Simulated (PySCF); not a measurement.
# B₂H₅NO: core binding energies at several levels of theory

How much do the core binding energies of B₂H₅NO (`BOBN`) depend on the level of theory, and what does each level cost?

Computed with PySCF 2.14.0, with density-fitted response routines of our own, on a single molecule in the gas phase. Atoms are numbered from 0 throughout.

## Step 1: The starting structure

9 atoms, charge 0, multiplicity 1; geometry from: GFN2-xTB. The atoms were then displaced at random by about 0.01 Å, so the start is not that level's minimum.

Bonds of the start (Å): B0–O1 1.27, O1–B2 1.31, B2–N3 1.44, B0–H4 1.21, B0–H5 1.19, B2–H6 1.19, N3–H7 0.99, N3–H8 1.01.

## Step 2: Geometry optimisation at PBE0-D3(BJ)/def2-SVP

Job settings and geometry (Å):

```
{"job": {"xc": "PBE0", "basis": "def2-SVP", "d3": "d3bj", "grid": 1, "shake": 0.01, "kind": "geom"}, "charge": 0, "multiplicity": 1}
B     -1.845270     0.052320    -0.005890
O     -0.597930     0.303720     0.015290
B      0.690790     0.526050     0.042420
N      1.645780    -0.543690     0.100110
H     -2.425090    -0.051360    -1.059040
H     -2.478430    -0.000770     1.000560
H      1.132300     1.629350     0.038480
H      2.624690    -0.432810     0.123430
H      1.310970    -1.499960     0.138160
```

Launch:

```
OMP_NUM_THREADS=1 python probes_run.py task.json out
```

One launch serves the whole session: the jobs run in the order shown.

What it wrote:

```text
step   0  E = -182.43612507  max force = 0.064579
step   1  E = -182.44154198  max force = 0.020509
step   2  E = -182.44088920  max force = 0.018781
step   3  E = -182.44313651  max force = 0.009112
step   4  E = -182.44393571  max force = 0.003402
step   5  E = -182.44408813  max force = 0.002685
step   6  E = -182.44425928  max force = 0.002403
step   7  E = -182.44433390  max force = 0.000712
step   8  E = -182.44434759  max force = 0.000740
step   9  E = -182.44436979  max force = 0.001059
step  10  E = -182.44440652  max force = 0.001682
step  11  E = -182.44447324  max force = 0.002186
step  12  E = -182.44496152  max force = 0.004914
step  13  E = -182.44510223  max force = 0.001994
step  14  E = -182.44519107  max force = 0.002432
step  15  E = -182.44529818  max force = 0.003272
step  16  E = -182.44549429  max force = 0.003579
step  17  E = -182.44551632  max force = 0.002054
step  18  E = -182.44560593  max force = 0.001790
step  19  E = -182.44568080  max force = 0.001980
step  20  E = -182.44575590  max force = 0.001689
step  21  E = -182.44583861  max force = 0.001480
step  22  E = -182.44592983  max force = 0.002142
step  23  E = -182.44615422  max force = 0.003312
step  24  E = -182.44645096  max force = 0.006747
step  25  E = -182.44677727  max force = 0.006627
step  26  E = -182.44722834  max force = 0.005638
step  27  E = -182.44736424  max force = 0.002108
step  28  E = -182.44741494  max force = 0.000708
step  29  E = -182.44742691  max force = 0.000858
step  30  E = -182.44743104  max force = 0.000753
step  31  E = -182.44742727  max force = 0.000407
step  32  E = -182.44742913  max force = 0.000085
optimisation converged
```

It took 57 s on 1 thread of Arm Neoverse V1, shared host; peak memory 0.33 GiB.

Relaxation path: (the energy doesn't fall at every step)

```tsv
step	energy from step 0 (eV)	largest force component (eV/Å)
0	0.0000	3.3208
1	-0.1474	1.0546
2	-0.1296	0.9658
3	-0.1908	0.4686
4	-0.2125	0.1749
5	-0.2167	0.1381
6	-0.2213	0.1236
7	-0.2234	0.0366
8	-0.2237	0.0381
9	-0.2244	0.0545
10	-0.2253	0.0865
11	-0.2272	0.1124
12	-0.2405	0.2527
13	-0.2443	0.1025
14	-0.2467	0.1251
15	-0.2496	0.1683
16	-0.2549	0.1840
17	-0.2555	0.1056
18	-0.2580	0.0920
19	-0.2600	0.1018
20	-0.2621	0.0869
21	-0.2643	0.0761
22	-0.2668	0.1101
23	-0.2729	0.1703
24	-0.2810	0.3469
25	-0.2899	0.3408
26	-0.3021	0.2899
27	-0.3058	0.1084
28	-0.3072	0.0364
29	-0.3075	0.0441
30	-0.3077	0.0387
31	-0.3075	0.0209
32	-0.3076	0.0044
```

Close pairs (by a distance rule), those that changed most:

```tsv
bond	before (Å)	after (Å)	change (Å)
O1–B2	1.308	1.389	+0.081
B0–O1	1.273	1.349	+0.076
B2–N3	1.435	1.391	-0.044
N3–H7	0.985	1.009	+0.024
B2–H6	1.188	1.210	+0.022
B0–H5	1.190	1.211	+0.021
B0–H4	1.207	1.214	+0.008
N3–H8	1.014	1.013	-0.001
```

The next job starts from the end point, and lists it.

```tsv
at the end point	value
rotational constants (GHz, main isotopes)	45.261, 4.389, 4.003
dipole moment (D)	2.56
```

## Step 3: Core-electron binding energies: SCAN, X2C

Job settings and geometry (Å):

```
{"job": {"kind": "xps"}, "charge": 0, "multiplicity": 1}
B     -1.771294     0.503793     0.348078
O     -0.667106    -0.269775     0.299680
B      0.581165     0.095804    -0.187730
N      1.620770    -0.821402    -0.074962
H     -1.743157     1.644931    -0.066617
H     -2.777963     0.020415     0.817214
H      0.759606     1.179946    -0.694891
H      2.557484    -0.630822    -0.399400
H      1.494722    -1.730995     0.351657
```

Method: delta-SCF UKS SCAN, pcX-2 on the ionised atom, pcseg-1 elsewhere, spin-free X2C.

What it wrote:

```text
ground state, core basis on atom 0 (B), 112 functions
  cycle   1  E = -182.69329773  |g| = 6.68e-01
  cycle   2  E = -182.46206594  |g| = 1.26e+00
  cycle   3  E = -182.77721656  |g| = 1.52e-01
  cycle   4  E = -182.78170475  |g| = 5.43e-02
  cycle   5  E = -182.78228488  |g| = 2.11e-02
  cycle   6  E = -182.78240226  |g| = 3.10e-03
  cycle   7  E = -182.78240652  |g| = 6.02e-04
  cycle   8  E = -182.78240503  |g| = 2.19e-04
  E(ground) = -182.79202380 Eh
hole in B 1s of atom 0
  cycle   1  E = -175.15603509  |g| = 1.15e+00
  cycle   2  E = -173.15498087  |g| = 1.90e+00
  cycle   3  E = -175.24485194  |g| = 7.59e-01
  cycle   4  E = -175.51830600  |g| = 2.26e-01
  cycle   5  E = -175.53505268  |g| = 1.90e-01
  cycle   6  E = -175.54829724  |g| = 7.72e-02
  cycle   7  E = -175.55102608  |g| = 2.49e-02
  cycle   8  E = -175.55153050  |g| = 1.11e-02
  cycle   9  E = -175.55175283  |g| = 1.26e-02
  cycle  10  E = -175.55190383  |g| = 1.07e-02
  cycle  11  E = -175.55205206  |g| = 2.92e-03
  cycle  12  E = -175.55205874  |g| = 6.07e-04
  cycle  13  E = -175.55205865  |g| = 2.30e-04
  E(ion) = -175.56124448 Eh   <S^2> = 0.9315   hole on atom = 1.000   binding energy = 196.760 eV
ground state, core basis on atom 1 (O), 112 functions
  cycle   1  E = -182.81720221  |g| = 1.08e-01
  cycle   2  E = -182.81529308  |g| = 1.20e-01
  cycle   3  E = -182.81736487  |g| = 5.10e-02
  cycle   4  E = -182.81781580  |g| = 3.35e-03
  cycle   5  E = -182.81781882  |g| = 1.09e-03
  cycle   6  E = -182.81781889  |g| = 1.59e-04
  E(ground) = -182.82380952 Eh
hole in O 1s of atom 1
  cycle   1  E = -162.20210506  |g| = 2.22e+00
  cycle   2  E = -161.80836948  |g| = 2.16e+00
  cycle   3  E = -162.95249453  |g| = 4.37e-01
  cycle   4  E = -162.95694771  |g| = 3.52e-01
  cycle   5  E = -163.01761381  |g| = 5.00e-02
  cycle   6  E = -163.01875919  |g| = 8.47e-03
  cycle   7  E = -163.01879121  |g| = 2.47e-03
  cycle   8  E = -163.01879449  |g| = 7.33e-04
  cycle   9  E = -163.01879510  |g| = 2.22e-04
  E(ion) = -163.02470088 Eh   <S^2> = 0.7611   hole on atom = 1.000   binding energy = 538.761 eV
ground state, core basis on atom 2 (B), 112 functions
  cycle   1  E = -182.78227070  |g| = 1.10e-01
  cycle   2  E = -182.77761417  |g| = 1.88e-01
  cycle   3  E = -182.78407371  |g| = 1.62e-02
  cycle   4  E = -182.78411088  |g| = 9.21e-03
  cycle   5  E = -182.78413120  |g| = 1.95e-03
  cycle   6  E = -182.78413280  |g| = 3.52e-04
  E(ground) = -182.79374611 Eh
hole in B 1s of atom 2
  cycle   1  E = -175.15420147  |g| = 1.17e+00
  cycle   2  E = -173.25146171  |g| = 1.82e+00
  cycle   3  E = -175.23583270  |g| = 6.81e-01
  cycle   4  E = -175.46761915  |g| = 3.95e-01
  cycle   5  E = -175.53251514  |g| = 1.64e-01
  cycle   6  E = -175.54413616  |g| = 6.29e-02
  cycle   7  E = -175.54549396  |g| = 3.09e-02
  cycle   8  E = -175.54593718  |g| = 8.41e-03
  cycle   9  E = -175.54604701  |g| = 4.81e-03
  cycle  10  E = -175.54610893  |g| = 2.21e-03
  cycle  11  E = -175.54612978  |g| = 7.22e-04
  cycle  12  E = -175.54612994  |g| = 1.58e-04
  E(ion) = -175.55592565 Eh   <S^2> = 0.8074   hole on atom = 1.000   binding energy = 196.951 eV
ground state, core basis on atom 3 (N), 112 functions
  cycle   1  E = -182.80071249  |g| = 7.19e-02
  cycle   2  E = -182.80070370  |g| = 1.14e-02
  cycle   3  E = -182.80065573  |g| = 1.90e-02
  cycle   4  E = -182.80072961  |g| = 7.25e-04
  cycle   5  E = -182.80072885  |g| = 3.87e-04
  E(ground) = -182.80721572 Eh
hole in N 1s of atom 3
  cycle   1  E = -167.21072071  |g| = 1.85e+00
  cycle   2  E = -166.31565730  |g| = 2.11e+00
  cycle   3  E = -167.80731441  |g| = 4.67e-01
  cycle   4  E = -167.84755097  |g| = 3.63e-01
  cycle   5  E = -167.89635459  |g| = 9.35e-02
  cycle   6  E = -167.89963953  |g| = 1.52e-02
  cycle   7  E = -167.89976637  |g| = 5.04e-03
  cycle   8  E = -167.89978289  |g| = 1.90e-03
  cycle   9  E = -167.89978561  |g| = 7.13e-04
  cycle  10  E = -167.89978599  |g| = 1.35e-04
  E(ion) = -167.90494192 Eh   <S^2> = 0.7636   hole on atom = 1.000   binding energy = 405.512 eV
```

Wall time 14 s (1 thread of Arm Neoverse V1, shared host); peak memory 0.36 GiB.

Binding energies by hole, beside the orbital energy of the ground state; the difference holds orbital relaxation and, for a density functional, its self-interaction error:

```tsv
hole	stands for	environment	ΔSCF (eV)	−ε (eV)	⟨S²⟩
B1s on B0	B0	boron bonded to O, 2 H	196.76 (doubtful)	180.6	0.931
O1s on O1	O1	oxygen bonded to 2 B	538.76	517.0	0.761
B1s on B2	B2	boron bonded to N, O, H	196.95	180.7	0.807
N1s on N3	N3	nitrogen bonded to B, 2 H	405.51	386.1	0.764
```

Doubtful: the ion did not converge, its hole moved, or its ⟨S²⟩ is well above 0.75.

## Step 4: Core holes by ΔSCF: B3LYP, X2C

Same as in step 3 but for these lines:

```diff
@@ -1,2 +1,2 @@
-{"job": {"kind": "xps"}, "charge": 0, "multiplicity": 1}
+{"job": {"kind": "xps", "xc": "B3LYP"}, "charge": 0, "multiplicity": 1}
 B     -1.771294     0.503793     0.348078
```

Level: delta-SCF UKS B3LYP, pcX-2 on the ionised atom, pcseg-1 elsewhere, spin-free X2C.

What it wrote:

```text
ground state, core basis on atom 0 (B), 112 functions
  cycle   1  E = -182.80514336  |g| = 6.57e-01
  cycle   2  E = -182.63497240  |g| = 1.14e+00
  cycle   3  E = -182.88762384  |g| = 9.58e-02
  cycle   4  E = -182.88908527  |g| = 4.84e-02
  cycle   5  E = -182.88954341  |g| = 1.24e-02
  cycle   6  E = -182.88958241  |g| = 1.52e-03
  cycle   7  E = -182.88958371  |g| = 1.36e-04
  E(ground) = -182.88958976 Eh
hole in B 1s of atom 0
  cycle   1  E = -175.24735910  |g| = 1.15e+00
  cycle   2  E = -173.38708191  |g| = 1.85e+00
  cycle   3  E = -175.36402853  |g| = 7.40e-01
  cycle   4  E = -175.61393721  |g| = 2.19e-01
  cycle   5  E = -175.63627611  |g| = 1.44e-01
  cycle   6  E = -175.64347308  |g| = 6.05e-02
  cycle   7  E = -175.64480356  |g| = 2.24e-02
  cycle   8  E = -175.64508871  |g| = 7.36e-03
  cycle   9  E = -175.64517930  |g| = 3.35e-03
  cycle  10  E = -175.64524144  |g| = 1.39e-03
  cycle  11  E = -175.64525465  |g| = 3.80e-04
  E(ion) = -175.64529457 Eh   <S^2> = 0.8020   hole on atom = 1.000   binding energy = 197.127 eV
ground state, core basis on atom 1 (O), 112 functions
  cycle   1  E = -182.92127961  |g| = 6.88e-02
  cycle   2  E = -182.92101641  |g| = 4.95e-02
  cycle   3  E = -182.92121589  |g| = 3.65e-02
  cycle   4  E = -182.92143791  |g| = 2.23e-03
  cycle   5  E = -182.92144007  |g| = 3.09e-04
  E(ground) = -182.92134646 Eh
hole in O 1s of atom 1
  cycle   1  E = -162.31951260  |g| = 2.24e+00
  cycle   2  E = -162.04066730  |g| = 2.12e+00
  cycle   3  E = -163.09574310  |g| = 3.34e-01
  cycle   4  E = -163.10739597  |g| = 2.33e-01
  cycle   5  E = -163.13156170  |g| = 2.85e-02
  cycle   6  E = -163.13187885  |g| = 3.90e-03
  cycle   7  E = -163.13188646  |g| = 9.84e-04
  cycle   8  E = -163.13188757  |g| = 2.56e-04
  E(ion) = -163.13185971 Eh   <S^2> = 0.7564   hole on atom = 1.000   binding energy = 538.499 eV
ground state, core basis on atom 2 (B), 112 functions
  cycle   1  E = -182.89142457  |g| = 6.40e-02
  cycle   2  E = -182.89039230  |g| = 9.43e-02
  cycle   3  E = -182.89195948  |g| = 9.97e-03
  cycle   4  E = -182.89197593  |g| = 4.06e-03
  cycle   5  E = -182.89197969  |g| = 8.28e-04
  cycle   6  E = -182.89197978  |g| = 1.37e-04
  E(ground) = -182.89166370 Eh
hole in B 1s of atom 2
  cycle   1  E = -175.24588054  |g| = 1.17e+00
  cycle   2  E = -174.40584365  |g| = 1.54e+00
  cycle   3  E = -175.56459056  |g| = 3.60e-01
  cycle   4  E = -175.63926233  |g| = 6.71e-02
  cycle   5  E = -175.64154811  |g| = 3.66e-02
  cycle   6  E = -175.64212674  |g| = 2.03e-02
  cycle   7  E = -175.64234011  |g| = 6.23e-03
  cycle   8  E = -175.64240342  |g| = 4.92e-03
  cycle   9  E = -175.64244312  |g| = 3.03e-03
  cycle  10  E = -175.64246020  |g| = 6.08e-04
  cycle  11  E = -175.64246159  |g| = 9.60e-05
  E(ion) = -175.64220964 Eh   <S^2> = 0.7668   hole on atom = 1.000   binding energy = 197.268 eV
ground state, core basis on atom 3 (N), 112 functions
  cycle   1  E = -182.90490369  |g| = 5.39e-02
  cycle   2  E = -182.90484590  |g| = 2.57e-02
  cycle   3  E = -182.90485307  |g| = 2.53e-02
  cycle   4  E = -182.90497482  |g| = 2.92e-03
  cycle   5  E = -182.90497715  |g| = 5.22e-04
  cycle   6  E = -182.90497688  |g| = 1.20e-04
  E(ground) = -182.90467651 Eh
hole in N 1s of atom 3
  cycle   1  E = -167.32294617  |g| = 1.87e+00
  cycle   2  E = -166.99578046  |g| = 1.89e+00
  cycle   3  E = -167.97890290  |g| = 2.84e-01
  cycle   4  E = -167.99189476  |g| = 1.89e-01
  cycle   5  E = -168.00495853  |g| = 2.19e-02
  cycle   6  E = -168.00513451  |g| = 2.77e-03
  cycle   7  E = -168.00513957  |g| = 1.09e-03
  cycle   8  E = -168.00514075  |g| = 3.93e-04
  E(ion) = -168.00482415 Eh   <S^2> = 0.7579   hole on atom = 1.000   binding energy = 405.446 eV
```

It took 13 s on 1 thread of Arm Neoverse V1, shared host; peak memory 0.41 GiB.

Binding energies by hole, beside the orbital energy of the ground state; the difference holds orbital relaxation and, for a density functional, its self-interaction error:

```tsv
hole	stands for	environment	ΔSCF (eV)	−ε (eV)	⟨S²⟩
B1s on B0	B0	boron bonded to O, 2 H	197.13	184.2	0.802
O1s on O1	O1	oxygen bonded to 2 B	538.50	521.2	0.756
B1s on B2	B2	boron bonded to N, O, H	197.27	184.3	0.767
N1s on N3	N3	nitrogen bonded to B, 2 H	405.45	389.9	0.758
```

## Step 5: X-ray photoelectron lines: PBE0, X2C

Same as in step 4 but for these lines:

```diff
@@ -1,2 +1,2 @@
-{"job": {"kind": "xps", "xc": "B3LYP"}, "charge": 0, "multiplicity": 1}
+{"job": {"kind": "xps", "xc": "PBE0"}, "charge": 0, "multiplicity": 1}
 B     -1.771294     0.503793     0.348078
```

With the program's defaults for keys left out, this is: delta-SCF UKS PBE0, pcX-2 on the ionised atom, pcseg-1 elsewhere, spin-free X2C.

What it wrote:

```text
ground state, core basis on atom 0 (B), 112 functions
  cycle   1  E = -182.58043664  |g| = 5.88e-01
  cycle   2  E = -182.47945744  |g| = 9.37e-01
  cycle   3  E = -182.64782635  |g| = 7.57e-02
  cycle   4  E = -182.64872939  |g| = 3.69e-02
  cycle   5  E = -182.64899757  |g| = 9.38e-03
  cycle   6  E = -182.64901951  |g| = 1.02e-03
  cycle   7  E = -182.64901907  |g| = 8.86e-05
  E(ground) = -182.64906564 Eh
hole in B 1s of atom 0
  cycle   1  E = -175.03256459  |g| = 1.15e+00
  cycle   2  E = -173.30602235  |g| = 1.77e+00
  cycle   3  E = -175.15421889  |g| = 7.30e-01
  cycle   4  E = -175.39869720  |g| = 2.10e-01
  cycle   5  E = -175.42185359  |g| = 1.32e-01
  cycle   6  E = -175.42810980  |g| = 5.33e-02
  cycle   7  E = -175.42921100  |g| = 2.24e-02
  cycle   8  E = -175.42951704  |g| = 9.25e-03
  cycle   9  E = -175.42968057  |g| = 5.07e-03
  cycle  10  E = -175.42982911  |g| = 1.49e-03
  cycle  11  E = -175.42984365  |g| = 3.83e-04
  E(ion) = -175.42991790 Eh   <S^2> = 0.8338   hole on atom = 1.000   binding energy = 196.443 eV
ground state, core basis on atom 1 (O), 112 functions
  cycle   1  E = -182.68192041  |g| = 9.12e-02
  cycle   2  E = -182.68174945  |g| = 4.20e-02
  cycle   3  E = -182.68171237  |g| = 4.51e-02
  cycle   4  E = -182.68205534  |g| = 1.48e-03
  cycle   5  E = -182.68205634  |g| = 2.64e-04
  E(ground) = -182.68203766 Eh
hole in O 1s of atom 1
  cycle   1  E = -162.09480624  |g| = 2.24e+00
  cycle   2  E = -161.92936953  |g| = 2.01e+00
  cycle   3  E = -162.88064564  |g| = 3.05e-01
  cycle   4  E = -162.89466893  |g| = 1.88e-01
  cycle   5  E = -162.91016199  |g| = 2.43e-02
  cycle   6  E = -162.91038975  |g| = 3.14e-03
  cycle   7  E = -162.91039553  |g| = 9.59e-04
  cycle   8  E = -162.91039569  |g| = 2.59e-04
  E(ion) = -162.91040284 Eh   <S^2> = 0.7576   hole on atom = 1.000   binding energy = 538.014 eV
ground state, core basis on atom 2 (B), 112 functions
  cycle   1  E = -182.65052066  |g| = 7.61e-02
  cycle   2  E = -182.64948145  |g| = 9.80e-02
  cycle   3  E = -182.65117385  |g| = 1.35e-02
  cycle   4  E = -182.65120625  |g| = 3.82e-03
  cycle   5  E = -182.65120923  |g| = 6.56e-04
  cycle   6  E = -182.65120918  |g| = 9.92e-05
  E(ground) = -182.65098370 Eh
hole in B 1s of atom 2
  cycle   1  E = -175.03201756  |g| = 1.17e+00
  cycle   2  E = -174.31348865  |g| = 1.44e+00
  cycle   3  E = -175.34983800  |g| = 3.58e-01
  cycle   4  E = -175.42472603  |g| = 6.10e-02
  cycle   5  E = -175.42667488  |g| = 3.87e-02
  cycle   6  E = -175.42727359  |g| = 2.59e-02
  cycle   7  E = -175.42763369  |g| = 6.98e-03
  cycle   8  E = -175.42775058  |g| = 4.88e-03
  cycle   9  E = -175.42781817  |g| = 3.44e-03
  cycle  10  E = -175.42784840  |g| = 7.90e-04
  cycle  11  E = -175.42785049  |g| = 1.33e-04
  E(ion) = -175.42766942 Eh   <S^2> = 0.7787   hole on atom = 1.000   binding energy = 196.556 eV
ground state, core basis on atom 3 (N), 112 functions
  cycle   1  E = -182.66470192  |g| = 7.28e-02
  cycle   2  E = -182.66466518  |g| = 2.15e-02
  cycle   3  E = -182.66461606  |g| = 2.69e-02
  cycle   4  E = -182.66475445  |g| = 1.89e-03
  cycle   5  E = -182.66475477  |g| = 3.39e-04
  E(ground) = -182.66455601 Eh
hole in N 1s of atom 3
  cycle   1  E = -167.09931542  |g| = 1.86e+00
  cycle   2  E = -166.89599703  |g| = 1.77e+00
  cycle   3  E = -167.76135243  |g| = 2.59e-01
  cycle   4  E = -167.77468756  |g| = 1.51e-01
  cycle   5  E = -167.78305415  |g| = 1.87e-02
  cycle   6  E = -167.78318726  |g| = 2.50e-03
  cycle   7  E = -167.78319167  |g| = 1.02e-03
  cycle   8  E = -167.78319224  |g| = 3.81e-04
  E(ion) = -167.78297913 Eh   <S^2> = 0.7597   hole on atom = 1.000   binding energy = 404.948 eV
```

Wall time 12 s (1 thread of Arm Neoverse V1, shared host); peak memory 0.41 GiB.

Binding energies by hole, beside the orbital energy of the ground state; the difference holds orbital relaxation and, for a density functional, its self-interaction error:

```tsv
hole	stands for	environment	ΔSCF (eV)	−ε (eV)	⟨S²⟩
B1s on B0	B0	boron bonded to O, 2 H	196.44	185.2	0.834
O1s on O1	O1	oxygen bonded to 2 B	538.01	523.4	0.758
B1s on B2	B2	boron bonded to N, O, H	196.56	185.2	0.779
N1s on N3	N3	nitrogen bonded to B, 2 H	404.95	391.7	0.760
```

(Continued in part 2 of 3.)
